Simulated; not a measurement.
# SrCuPb: the cost of one run

Computed with an electronic-structure code (DFT PBE, scalar-relativistic, plane waves, PAW, unless a step's input says otherwise).

## Step 1: Starting point

The structure is hexagonal, space group P-6m2 (No. 187). The conventional cell has a = 4.090 Å, b = 4.090 Å, c = 4.668 Å, α = 90.00°, β = 90.00°, γ = 120.00°. Sr (site symmetry -6m2) is surrounded by 6 Cu at 3.32 Å and 6 Si at 3.32 Å. Around Si (site symmetry -6m2) lie 3 Cu at 2.36 Å and 6 Sr at 3.32 Å. Cu (site symmetry -6m2) is surrounded by 3 Si at 2.36 Å.

Coordinates:

```xyz
3
Lattice="4.0896 0.0000 0.0000 -2.0448 3.5417 0.0000 0.0000 0.0000 4.6679" Properties=species:S:1:pos:R:3 pbc="T T T"
Sr    0.0000    0.0000    0.0000
Si    2.0448    1.1806    2.3339
Cu    0.0000    2.3611    2.3339
```

The structure comes from the Materials Project (structure only).

## Step 2: Substitution of an element, cell strained: Si → Pb, first probe

Against the listed cell: Pb takes all sites of Si, and lengths are scaled by 1.048 as a first guess of the size; strain xx, yy, zz, yz, xz, xy = +1.2, +1.2, +10.2, +0.0, +0.0, +0.0 %.

File input.yaml:

```yaml
crystal:
  lattice:
    - [4.3371620826, 0.0, 0.0]
    - [-2.1685810414, 3.7560925439, 0.0]
    - [0.0, 0.0, 5.3906627034]
  atoms:
    - { symbol: Sr, position: [0.0, 0.0, 0.0] }
    - { symbol: Pb, position: [0.66666667, 0.33333333, 0.5] }
    - { symbol: Cu, position: [0.33333333, 0.66666667, 0.5] }
basis:
  ecutwfc: 420
kpoints:
  mp_grid: { grid: [6, 6, 4] }
hamiltonian:
  xc: pbe
scf:
  occupations: { method: gaussian, width: 0.1 }
output:
  forces: true
  stress: true
  eigenvalues: true
```

Run with:

```bash
$ dft run input.yaml --threads 1 --pin off --max-ram 1331MiB --backend cpu --events-out ev --progress --plain --runs-dir out
```

What time and memory should one allow on 1 thread of an Arm CPU, shared host?

About 6.2 s, with a peak of 0.33 GiB.
